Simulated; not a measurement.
# Mo2C: a trial structure relaxed

Aim: relax Mo2C from this start, beta-cristobalite type (Fd-3m, No. 227), and see where it ends.

Method: DFT PBE, scalar-relativistic, plane waves, PAW.

### Step 1. The structure to begin with

The structure is cubic, space group Fd-3m (No. 227). Conventional cell: a = 7.039 Å, b = 7.039 Å, c = 7.039 Å, α = 90.00°, β = 90.00°, γ = 90.00°. Mo (site symmetry -3m) has 2 C at 1.52 Å as nearest neighbours. C (site symmetry -43m) has 4 Mo at 1.52 Å as nearest neighbours.

Structure file:

```cif
data_structure
_symmetry_space_group_name_H-M 'Fd-3m:1'
_symmetry_Int_Tables_number 227
_cell_length_a 7.0390
_cell_length_b 7.0390
_cell_length_c 7.0390
_cell_angle_alpha 90.000
_cell_angle_beta 90.000
_cell_angle_gamma 90.000
_cell_volume 348.76
loop_
_atom_site_label
_atom_site_type_symbol
_atom_site_symmetry_multiplicity
_atom_site_Wyckoff_symbol
_atom_site_fract_x
_atom_site_fract_y
_atom_site_fract_z
_atom_site_occupancy
Mo1 Mo 16 c 0.12500 0.12500 0.12500 1
C1 C 8 a 0.50000 0.00000 0.50000 1
```

### Step 2. Quick check of gap, pressure and forces

The input, input.yaml:

```yaml
crystal:
  lattice:
    - [0.0, 3.5194885634, 3.5194885634]
    - [3.5194885634, 0.0, 3.5194885634]
    - [3.5194885634, 3.5194885634, 0.0]
  atoms:
    - { symbol: Mo, position: [0.625, 0.625, 0.625] }
    - { symbol: Mo, position: [0.125, 0.625, 0.625] }
    - { symbol: Mo, position: [0.625, 0.625, 0.125] }
    - { symbol: Mo, position: [0.625, 0.125, 0.625] }
    - { symbol: C, position: [0.5, 0.5, 0.5] }
    - { symbol: C, position: [0.75, 0.75, 0.75] }
basis:
  ecutwfc: 420
kpoints:
  mp_grid: { grid: [4, 4, 4] }
hamiltonian:
  xc: pbe
scf:
  occupations: { method: gaussian, width: 0.1 }
  lower_state_search: "off"
output:
  forces: true
  stress: true
  eigenvalues: true
```

On the command line:

```sh
> dft run input.yaml --threads 1 --pin off --max-ram 2560MiB --backend cpu --events-out ev --progress --plain --runs-dir out
```

Standard output, shortened:

```text
Warning: RAYON_NUM_THREADS=1 ignored (pool sized by the plan → 1); use --threads N
[...]
Pseudopotentials: kind: paw
Pseudopotential: Mo, paw, valence charge 14, recommended cutoff 420 eV (normal), Mo.paw
Pseudopotential: C, paw, valence charge 4, recommended cutoff 420 eV (normal), C.paw
Functional definition: PBE
[...]
Crystal: 6 atoms, lattice volume = 87.190 Å³
Basis set: ecut = 420 eV, 1687 PW (Γ), exchange–correlation on 72×72×72 points (8 copies of the dense FFT grid, shifted against one another)
Bands: 39, of which v1, the nominal top of the filled ones, is band 32 counted from 1 (31 counted from 0)
Symmetry: 48 space group operations
Space group: Fd-3m (ITA 227), of the structure as read, at distance tolerance 4.4e-5 Å
[...]
SCF converged after 7 iterations
Free energy (F): -20274.688617 eV
[...]
E sigma→0 (E₀):  -20274.680744 eV
Entropy (-TS):   -0.015746 eV (-2.624 meV/atom)
Fermi energy:    15.110209 eV
[...]
--- Forces (eV/Å), atoms counted from 1 ---
  atom   1  Mo     0.00000000    -0.00000000    -0.00000000
  atom   2  Mo     0.00000000    -0.00000000     0.00000000
  atom   3  Mo     0.00000000    -0.00000000    -0.00000000
  atom   4  Mo     0.00000000    -0.00000000    -0.00000000
  atom   5  C     -0.00000000     0.00000000     0.00000000
  atom   6  C      0.00000000     0.00000000     0.00000000
[...]
--- Stress (GPa, compression-positive) ---
      218.901126       0.000000       0.000000
        0.000000     218.901126       0.000000
        0.000000      -0.000000     218.901126
  P = ⅓ Tr σ = 218.9011 GPa (2189.011 kbar)
--- Band table (eV; the first three rows and the last of 8) ---
[...]
```

Run time: 2.4 s. Hardware: 1 thread of Arm Neoverse V1, shared host; peak memory 0.33 GiB.

Read-out: pressure 218.9 GPa, largest force 0.00 eV/Å, gap on this mesh none (metal). Stress or forces are large, so a loose relaxation on a coarse mesh comes first.

### Step 3. Coarse relaxation

input.yaml: that of step 2 with these lines changed.

```diff
@@ -25 +25,6 @@
   eigenvalues: true
+relax:
+  adjacent_minimum: "off"
+  f_tol: 0.04
+  max_steps: 70
+  cell: { stress_tol: 0.4 }
```

On the command line:

```sh
> dft run input.yaml --threads 1 --pin off --max-ram 2560MiB --backend cpu --events-out ev --progress --plain --runs-dir out
```

Standard output:

```text
Warning: RAYON_NUM_THREADS=1 ignored (pool sized by the plan → 1); use --threads N
Engine: dft, aarch64-unknown-linux-gnu
[... 4 set-up lines as earlier in the session ...]
  parameter kappa = 0.804
  parameter beta = 0.06672455060314922
  exchange = pbe_x(kappa = kappa, mu = beta*pi^2/3)
  correlation = pbe_c(beta = beta)
Crystal: 6 atoms, lattice volume = 87.190 Å³
Basis set: ecut = 420 eV, 1687 PW (Γ), exchange–correlation on 72×72×72 points (8 copies of the dense FFT grid, shifted against one another)
Bands: 39, of which v1, the nominal top of the filled ones, is band 32 counted from 1 (31 counted from 0)
[... 2 set-up lines as earlier in the session ...]
k-points: 8 of 64
Non-local potential: Mo, projectors of the file, l = 0: 3, l = 1: 2, l = 2: 2, l = 3: 1
Non-local potential: C, projectors of the file, l = 0: 2, l = 1: 2, l = 2: 1
PAW form: soft (Blöchl's): semilocal exchange-correlation on the pseudo side does not see the compensation charge
PAW one-centre angular grid: Mo, 590 points (default); XC on 64 Gauss nodes
PAW one-centre angular grid: C, 110 points (default); XC on 64 Gauss nodes
Initial density: superposition of atomic densities (neutral atoms: chi_scale 0, normalization atom), corrected by the library's trained network
Initial wavefunctions: pseudopotential atomic-orbital guess
Functional: x = pbe(κ = 0.804, μ = 0.2195149727645171), c = pbe(β = 0.06672455060314922)
SCF iter   1: F=—  HF=-20274.488435 eV  |F-HF|=—  |Δ(HF+E_count)|=         —  Δρ=2.40e-2  dr2=3.58e-1  ethr=1.77e-3  ⟨swp⟩=7.1  Hψ=1405  notcnv=0
preconditioner: auto → LDOS  [insulator: Δε(μ)=0.246 eV  Ē_g=7.015 eV  σ=0.100 eV  W_gap=0.85  n_scr=26 (ndim 8)  ℏωp=22.5 eV  f_vac=0.122  D(μ)=3.15/eV (n_scr^D=26)  ε∞_Penn≈11.3  β→1.0]
SCF iter   2: F=—  HF=-20274.677598 eV  |F-HF|=—  |Δ(HF+E_count)|=   1.89e-1  Δρ=4.80e-3  dr2=2.57e-2  ethr=5.60e-4  ⟨swp⟩=2.0  Hψ=552  notcnv=0  defer=8
SCF iter   3: F=—  HF=-20274.688235 eV  |F-HF|=—  |Δ(HF+E_count)|=   1.06e-2  Δρ=1.37e-3  dr2=1.26e-3  ethr=4.01e-5  ⟨swp⟩=2.0  Hψ=393  notcnv=0  defer=8
SCF iter   4: F=—  HF=-20274.688645 eV  |F-HF|=—  |Δ(HF+E_count)|=   4.11e-4  Δρ=4.06e-4  dr2=1.48e-4  ethr=1.97e-6  ⟨swp⟩=2.0  Hψ=561  notcnv=0  defer=8
SCF iter   5: F=—  HF=-20274.688618 eV  |F-HF|=—  |Δ(HF+E_count)|=   2.68e-5  Δρ=7.43e-5  dr2=3.10e-6  ethr=2.31e-7  ⟨swp⟩=2.0  Hψ=509  notcnv=0  defer=8
SCF iter   6: F=—  HF=-20274.688617 eV  |F-HF|=—  |Δ(HF+E_count)|=   1.28e-6  Δρ=1.19e-5  dr2=6.75e-8  ethr=1.56e-10  ⟨swp⟩=9.4  Hψ=1690  notcnv=0
SCF iter   7: F=-20274.688617 eV  HF=-20274.688617 eV  |F-HF|=6.29e-10  |Δ(HF+E_count)|=   2.12e-7  Δρ=2.51e-6  dr2=4.30e-9  ethr=1.06e-10  ⟨swp⟩=2.8  Hψ=1139  notcnv=0
SCF 1 converged in 7 iterations: F = -20274.688617 eV  dr2 = 4.30e-9
relax step   1: F+E_penalty+E_count = -20274.68861731 eV  Δ(F+E_penalty+E_count) = +0.000e0 eV  max|allowed force component| = 4.934e-17 eV/Å  Δτ_max = 0.0000 Å  P = +218.901 GPa  Ω = 87.190 Å³  (7 SCF iters, dr2 threshold 1.00e-7 eV, accepted)
Crystal: 6 atoms, lattice volume = 100.574 Å³
Basis set: ecut = 420 eV, 1989 PW (Γ), exchange–correlation on 72×72×72 points (8 copies of the dense FFT grid, shifted against one another)
Initial density: handed on by an earlier stage of this run
Initial wavefunctions: those handed on with the density
SCF iter   1: F=—  HF=-20289.944514 eV  |F-HF|=—  |Δ(HF+E_count)|=         —  Δρ=3.57e-2  dr2=2.14e0  ethr=3.10e-3  ⟨swp⟩=9.0  Hψ=1375  notcnv=0
preconditioner: auto → LDOS  [metal: Δε(μ)=0.080 eV  Ē_g=6.005 eV  σ=0.100 eV  W_gap=0.42  n_scr=26 (ndim 8)  ℏωp=20.9 eV  f_vac=0.076  D(μ)=7.16/eV (n_scr^D=64)  β→1.0]
SCF iter   2: F=—  HF=-20289.405073 eV  |F-HF|=—  |Δ(HF+E_count)|=   5.39e-1  Δρ=1.68e-2  dr2=2.47e-1  ethr=3.10e-3  ⟨swp⟩=2.1  Hψ=552  notcnv=0  defer=10
SCF iter   3: F=—  HF=-20289.369635 eV  |F-HF|=—  |Δ(HF+E_count)|=   3.54e-2  Δρ=6.19e-3  dr2=5.81e-2  ethr=3.85e-4  ⟨swp⟩=2.1  Hψ=575  notcnv=0  defer=10
SCF iter   4: F=—  HF=-20289.353671 eV  |F-HF|=—  |Δ(HF+E_count)|=   1.60e-2  Δρ=8.05e-4  dr2=6.18e-4  ethr=9.07e-5  ⟨swp⟩=3.0  Hψ=592  notcnv=0  defer=10
SCF iter   5: F=—  HF=-20289.353793 eV  |F-HF|=—  |Δ(HF+E_count)|=   1.22e-4  Δρ=2.28e-4  dr2=7.97e-5  ethr=9.66e-7  ⟨swp⟩=2.1  Hψ=516  notcnv=0  defer=10
SCF iter   6: F=—  HF=-20289.353788 eV  |F-HF|=—  |Δ(HF+E_count)|=   4.63e-6  Δρ=7.19e-5  dr2=4.41e-6  ethr=1.24e-7  ⟨swp⟩=2.0  Hψ=417  notcnv=0  defer=10
SCF iter   7: F=-20289.353789 eV  HF=-20289.353789 eV  |F-HF|=8.51e-8  |Δ(HF+E_count)|=   8.04e-7  Δρ=1.12e-5  dr2=1.18e-7  ethr=9.37e-10  ⟨swp⟩=10.5  Hψ=1506  notcnv=0
SCF 2 converged in 7 iterations: F = -20289.353789 eV  dr2 = 1.18e-7
relax step   2: F+E_penalty+E_count = -20289.35378914 eV  Δ(F+E_penalty+E_count) = -1.467e1 eV  max|allowed force component| = 4.595e-16 eV/Å  Δτ_max = 0.0000 Å  P = +138.759 GPa  Ω = 100.574 Å³  energy of the carried Pulay correction = -1.899e-2 eV  (7 SCF iters, dr2 threshold 6.00e-7 eV, accepted)
Crystal: 6 atoms, lattice volume = 115.261 Å³
Basis set: ecut = 420 eV, 2229 PW (Γ), exchange–correlation on 72×72×72 points (8 copies of the dense FFT grid, shifted against one another)
SCF iter   1: F=—  HF=-20299.828114 eV  |F-HF|=—  |Δ(HF+E_count)|=         —  Δρ=3.26e-2  dr2=2.03e0  ethr=3.10e-3  ⟨swp⟩=8.9  Hψ=1393  notcnv=0
preconditioner: auto → LDOS  [metal: Δε(μ)=0.037 eV  Ē_g=5.353 eV  σ=0.100 eV  W_gap=0.20  n_scr=26 (ndim 8)  ℏωp=19.6 eV  f_vac=0.110  D(μ)=13.86/eV (n_scr^D=180)  β→1.0]
SCF iter   2: F=—  HF=-20299.329183 eV  |F-HF|=—  |Δ(HF+E_count)|=   4.99e-1  Δρ=1.50e-2  dr2=2.10e-1  ethr=3.10e-3  ⟨swp⟩=2.1  Hψ=550  notcnv=0  defer=11
SCF iter   3: F=—  HF=-20299.330410 eV  |F-HF|=—  |Δ(HF+E_count)|=   1.23e-3  Δρ=5.65e-3  dr2=5.24e-2  ethr=3.28e-4  ⟨swp⟩=2.5  Hψ=547  notcnv=0  defer=11
SCF iter   4: F=—  HF=-20299.317489 eV  |F-HF|=—  |Δ(HF+E_count)|=   1.29e-2  Δρ=8.55e-4  dr2=9.59e-4  ethr=8.19e-5  ⟨swp⟩=2.8  Hψ=535  notcnv=0  defer=11
SCF iter   5: F=—  HF=-20299.317883 eV  |F-HF|=—  |Δ(HF+E_count)|=   3.95e-4  Δρ=2.17e-4  dr2=9.37e-5  ethr=1.50e-6  ⟨swp⟩=2.0  Hψ=439  notcnv=0  defer=11
SCF iter   6: F=—  HF=-20299.317914 eV  |F-HF|=—  |Δ(HF+E_count)|=   3.09e-5  Δρ=1.02e-4  dr2=1.28e-5  ethr=1.46e-7  ⟨swp⟩=2.2  Hψ=449  notcnv=0  defer=11
SCF iter   7: F=-20299.317914 eV  HF=-20299.317914 eV  |F-HF|=4.37e-7  |Δ(HF+E_count)|=   2.96e-7  Δρ=2.64e-5  dr2=5.47e-7  ethr=9.37e-10  ⟨swp⟩=8.6  Hψ=1618  notcnv=0
SCF 3 converged in 7 iterations: F = -20299.317914 eV  dr2 = 5.47e-7
relax step   3: F+E_penalty+E_count = -20299.31791439 eV  Δ(F+E_penalty+E_count) = -9.964e0 eV  max|allowed force component| = 2.405e-16 eV/Å  Δτ_max = 0.0000 Å  P = +83.058 GPa  Ω = 115.261 Å³  energy of the carried Pulay correction = -3.698e-2 eV  (7 SCF iters, dr2 threshold 6.00e-7 eV, accepted)
[... from here on, the SCF cycles and remarks between the steps are left out ...]
relax step   4: F+E_penalty+E_count = -20305.62824651 eV  Δ(F+E_penalty+E_count) = -6.310e0 eV  max|allowed force component| = 1.974e-16 eV/Å  Δτ_max = 0.0000 Å  P = +43.070 GPa  Ω = 131.743 Å³  energy of the carried Pulay correction = -5.434e-2 eV  (8 SCF iters, dr2 threshold 6.00e-7 eV, accepted)
relax step   5: F+E_penalty+E_count = -20308.74040800 eV  Δ(F+E_penalty+E_count) = -3.112e0 eV  max|allowed force component| = 2.020e-16 eV/Å  Δτ_max = 0.0000 Å  P = +16.106 GPa  Ω = 149.257 Å³  energy of the carried Pulay correction = -7.023e-2 eV  (7 SCF iters, dr2 threshold 6.00e-7 eV, accepted)
relax step   6: F+E_penalty+E_count = -20309.43359482 eV  Δ(F+E_penalty+E_count) = -6.932e-1 eV  max|allowed force component| = 1.480e-16 eV/Å  Δτ_max = 0.0000 Å  P = -2.121 GPa  Ω = 166.743 Å³  energy of the carried Pulay correction = -8.401e-2 eV  (7 SCF iters, dr2 threshold 6.00e-7 eV, accepted)
relax step   7: F+E_penalty+E_count = -20309.45108281 eV  Δ(F+E_penalty+E_count) = -1.749e-2 eV  max|allowed force component| = 1.927e-16 eV/Å  Δτ_max = 0.0000 Å  P = +0.075 GPa  Ω = 164.305 Å³  energy of the carried Pulay correction = -8.220e-2 eV  (5 SCF iters, dr2 threshold 6.00e-7 eV, accepted)
relax step   8: F+E_penalty+E_count = -20310.62620165 eV  Δ(F+E_penalty+E_count) = -1.175e0 eV  max|allowed force component| = 1.927e-16 eV/Å  Δτ_max = 0.0000 Å  P = +7.821 GPa  Ω = 164.305 Å³  stress off target by 7.82e0 GPa  SCF on the basis re-selected at this cell (its energy is not comparable with the rows above)  (8 SCF iters)
relax step   9: F+E_penalty+E_count = -20310.89991895 eV  Δ(F+E_penalty+E_count) = -2.737e-1 eV  max|allowed force component| = 2.066e-16 eV/Å  Δτ_max = 0.0000 Å  P = +2.551 GPa  Ω = 173.121 Å³  energy of the carried Pulay correction = -5.413e-3 eV  (6 SCF iters, dr2 threshold 6.00e-7 eV, accepted)
relax step  10: F+E_penalty+E_count = -20310.93640797 eV  Δ(F+E_penalty+E_count) = -3.649e-2 eV  max|allowed force component| = 2.822e-16 eV/Å  Δτ_max = 0.0000 Å  P = +0.026 GPa  Ω = 178.310 Å³  energy of the carried Pulay correction = -9.614e-3 eV  (6 SCF iters, dr2 threshold 6.00e-7 eV, accepted)
iter 1 solved again at ethr=1.55e-7 eV; its pass at ethr=3.10e-3 eV (dr2=9.93e-5 eV) is discarded
SCF iter   1: F=—  HF=-20310.943855 eV  |F-HF|=—  |Δ(HF+E_count)|=         —  Δρ=2.48e-4  dr2=1.93e-5  ethr=1.55e-7  ⟨swp⟩=4.0  Hψ=2145  notcnv=0
preconditioner: auto → LDOS  [metal: Δε(μ)=0.045 eV  Ē_g=3.898 eV  σ=0.100 eV  W_gap=0.24  n_scr=26 (ndim 8)  ℏωp=15.7 eV  f_vac=0.214  D(μ)=16.89/eV (n_scr^D=180)  β→1.0]
SCF iter   2: F=—  HF=-20310.945602 eV  |F-HF|=—  |Δ(HF+E_count)|=   1.75e-3  Δρ=5.37e-5  dr2=4.59e-6  ethr=3.02e-8  ⟨swp⟩=2.5  Hψ=452  notcnv=0
SCF iter   3: F=—  HF=-20310.945760 eV  |F-HF|=—  |Δ(HF+E_count)|=   1.58e-4  Δρ=1.08e-5  dr2=2.02e-7  ethr=7.17e-9  ⟨swp⟩=2.0  Hψ=429  notcnv=0
SCF iter   4: F=—  HF=-20310.945761 eV  |F-HF|=—  |Δ(HF+E_count)|=   9.37e-7  Δρ=2.77e-6  dr2=2.87e-8  ethr=3.16e-10  ⟨swp⟩=2.0  Hψ=443  notcnv=0
SCF iter   5: F=—  HF=-20310.945761 eV  |F-HF|=—  |Δ(HF+E_count)|=   1.81e-8  Δρ=2.34e-6  dr2=1.25e-8  ethr=4.48e-11  ⟨swp⟩=2.1  Hψ=414  notcnv=0
SCF iter   6: F=-20310.945761 eV  HF=-20310.945761 eV  |F-HF|=2.55e-10  |Δ(HF+E_count)|=  8.44e-10  Δρ=4.34e-7  dr2=6.38e-10  ethr=6.00e-12  ⟨swp⟩=3.1  Hψ=1226  notcnv=0
SCF 11 converged in 6 iterations: F = -20310.945761 eV  dr2 = 6.38e-10
relax step  11: F+E_penalty+E_count = -20310.94576101 eV  Δ(F+E_penalty+E_count) = -9.353e-3 eV  max|allowed force component| = 2.328e-16 eV/Å  Δτ_max = 0.0000 Å  P = +0.015 GPa  Ω = 178.310 Å³  stress off target by 1.52e-2 GPa  SCF on the basis re-selected at this cell (its energy is not comparable with the rows above)  (6 SCF iters)
basis re-selected at this cell: Δ(F+E_penalty+E_count) = -9.353e-3 eV, ΔP = -0.011 GPa vs the last step (what re-selecting the basis moved, of the pressure what is left beyond the Pulay correction that the steps carried, after the strain that the cell walked since its last selection, with what the two solves' SCF thresholds leave and, on support functions, any second-order correction that the steps lacked; it is no measure of the basis error at this ecutwfc). This SCF's stress stands 1.52e-2 GPa from its target on what of the cell is left free (relax.cell.stress_tol is 4.00e-1 GPa) and its largest allowed force component is 2.33e-16 eV/Å (relax.f_tol is 4.00e-2 eV/Å): within both
SCF converged after 6 iterations
Free energy (F): -20310.945761 eV
Harris-Foulkes:  -20310.945761 eV  (|F-HF|=2.55e-10)
Internal energy: -20310.861244 eV  (E = F + TS)
E sigma→0 (E₀):  -20310.903502 eV
Entropy (-TS):   -0.084517 eV (-14.086 meV/atom)
Fermi energy:    5.150995 eV
--- Per-component energies (eV) ---
  E_band       = -1094.037717
  E_kinetic    = 1928.236483
  E_local      = -8401.595314  (includes V_loc(G=0)·N_el)
  E_nonlocal   = 634.722552
  E_hartree    = 3174.965539
  E_xc         = -815.656841
  E_vxc        = -1015.282147  (∫ρ·V_xc dr)
  E_paw        = -13004.552937  (= ΣΔE_a)
  E_vpaw       = -590.052458  (= ΣTr[D̂ρ^β])
  E_aug_tail   = 0.000202  (compensation charges beyond the density's cutoff)
  E_ewald      = -3826.980928
  E_smearing   = -0.084517  (= −TS)
  E_closure    = 0.000000  (closes the sum)
  Σ components = -20310.945761   (vs F -20310.945761, Δ=0.00e0)
--- Forces (eV/Å), atoms counted from 1 ---
  atom   1  Mo    -0.00000000    -0.00000000    -0.00000000
  atom   2  Mo     0.00000000     0.00000000     0.00000000
  atom   3  Mo    -0.00000000     0.00000000     0.00000000
  atom   4  Mo     0.00000000     0.00000000     0.00000000
  atom   5  C     -0.00000000     0.00000000     0.00000000
  atom   6  C      0.00000000    -0.00000000    -0.00000000
  max |Σ_I F_I| component: 4.63e-17 eV/Å
--- Stress (GPa, compression-positive) ---
        0.015197      -0.000000       0.000000
       -0.000000       0.015197      -0.000000
        0.000000      -0.000000       0.015197
  P = ⅓ Tr σ = 0.0152 GPa (0.152 kbar)
--- Band table (eV; the first three rows and the last of 8) ---
  k-point 0: bands = ["-55.7064", "-55.6617", "-55.6617", "-55.6617", "-30.2948", "-29.9139", "-29.9139", "-29.9139", "-29.7907", "-29.7907", "-29.6682", "-29.6682", "-29.6682", "-29.6630", "-29.6630", "-29.6630", "-7.1177", "-3.0150", "-0.6961", "-0.6961", "-0.6961", "3.1155", "3.6572", "3.6572", "4.2110", "4.2110", "4.2110", "4.3564", "4.3564", "4.3564", "4.8856", "4.8856", "4.8856", "6.1630", "6.1630", "6.1630", "6.2562", "6.2562", "7.5689"]
  k-point 1: bands = ["-55.7018", "-55.6664", "-55.6617", "-55.6617", "-30.2460", "-29.9180", "-29.8984", "-29.8984", "-29.7818", "-29.7818", "-29.7178", "-29.6902", "-29.6902", "-29.6662", "-29.6662", "-29.6630", "-6.8252", "-3.7829", "-0.5011", "-0.5011", "0.0632", "3.0605", "3.0714", "3.0714", "3.4369", "4.1068", "4.1068", "4.3696", "4.5683", "4.5683", "5.0442", "5.0442", "5.3436", "6.0309", "6.0309", "6.1468", "6.2620", "6.2620", "7.5687"]
  k-point 2: bands = ["-55.6953", "-55.6729", "-55.6617", "-55.6617", "-30.1835", "-29.9281", "-29.8820", "-29.8820", "-29.7750", "-29.7484", "-29.7484", "-29.7406", "-29.7406", "-29.6664", "-29.6664", "-29.6630", "-6.4012", "-4.5308", "-0.2579", "-0.2579", "0.9704", "2.0673", "2.4964", "2.4964", "3.8694", "4.1302", "4.1302", "4.6533", "4.7466", "5.0317", "5.0317", "5.1913", "5.1913", "5.3437", "5.3437", "6.1309", "6.2324", "6.2324", "7.5686"]
  k-point 7: bands = ["-55.6841", "-55.6841", "-55.6617", "-55.6617", "-30.0637", "-30.0637", "-29.8421", "-29.8421", "-29.7743", "-29.7743", "-29.7482", "-29.7482", "-29.6950", "-29.6950", "-29.6911", "-29.6911", "-5.5668", "-5.5668", "0.2368", "0.2368", "1.5832", "1.5832", "1.6054", "1.6054", "4.4943", "4.4943", "4.5250", "4.5250", "4.8956", "4.8956", "4.9550", "4.9550", "5.4726", "5.4726", "5.6716", "5.6716", "6.2082", "6.2082", "6.6461"]
--- Relaxed structure (9 steps of the walk, 9 accepted, 2 SCFs on fresh bases) ---
  F+E_penalty+E_count = -20310.94576101 eV   max|allowed force component| = 2.328e-16 eV/Å   (the final SCF, on the basis selected at the relaxed cell)
  cell:  # Å, volume = 178.3098 Å³
    - [1.7069493739201388e-33, 4.467333401272366, 4.467333401272366]
    - [4.467333401272366, 2.878885455685892e-33, 4.467333401272366]
    - [4.467333401272366, 4.467333401272366, -5.095372032895584e-35]
  atoms:
    - { symbol: Mo, position: [0.6250000000000001, 0.6250000000000001, 0.6250000000000001] }
    - { symbol: Mo, position: [0.12499999999999989, 0.6250000000000001, 0.625] }
    - { symbol: Mo, position: [0.6250000000000001, 0.6250000000000001, 0.12499999999999989] }
    - { symbol: Mo, position: [0.6250000000000001, 0.12499999999999989, 0.625] }
    - { symbol: C, position: [0.5, 0.5, 0.5] }
    - { symbol: C, position: [0.75, 0.75, 0.75] }
```

It took 31 s on 1 thread of Arm Neoverse V1, shared host; peak memory 0.42 GiB.

Relaxation path:

```
step  E - E(step 1) (eV/cell)  largest force component (eV/Å)  pressure (GPa)  volume (Å³)
   1                   0.0000                          0.0000          218.90        87.19
   2                 -14.6652                          0.0000          138.76       100.57
   3                 -24.6293                          0.0000           83.06       115.26
   4                 -30.9396                          0.0000           43.07       131.74
   5                 -34.0518                          0.0000           16.11       149.26
   6                 -34.7450                          0.0000           -2.12       166.74
   7                 -34.7625                          0.0000            0.08       164.31
   8                 -35.9376                          0.0000            7.82       164.31
   9                 -36.2113                          0.0000            2.55       173.12
  10                 -36.2478                          0.0000            0.03       178.31
  11                 -36.2571                          0.0000            0.02       178.31
```

Step 1 is the start. Steps 8, 11 each repeat the geometry before them on a plane-wave basis chosen anew, so the energy can jump there without any move.

Lengths and angles in the start's conventional setting:

|  | before | after | change |
| --- | --- | --- | --- |
| a (Å) | 7.039 | 8.935 | +26.9 % |
| b (Å) | 7.039 | 8.935 | +26.9 % |
| c (Å) | 7.039 | 8.935 | +26.9 % |
| volume (Å³/atom) | 14.53 | 29.72 | +104.5 % |
| shortest distance (Å) | 1.524 | 1.934 | +26.9 % |
| space group (0.01 Å) | Fd-3m | Fd-3m | same |

The run keeps the 48 symmetry operations of the start, so it could not have lowered the symmetry.

[end of part 1 of 3]
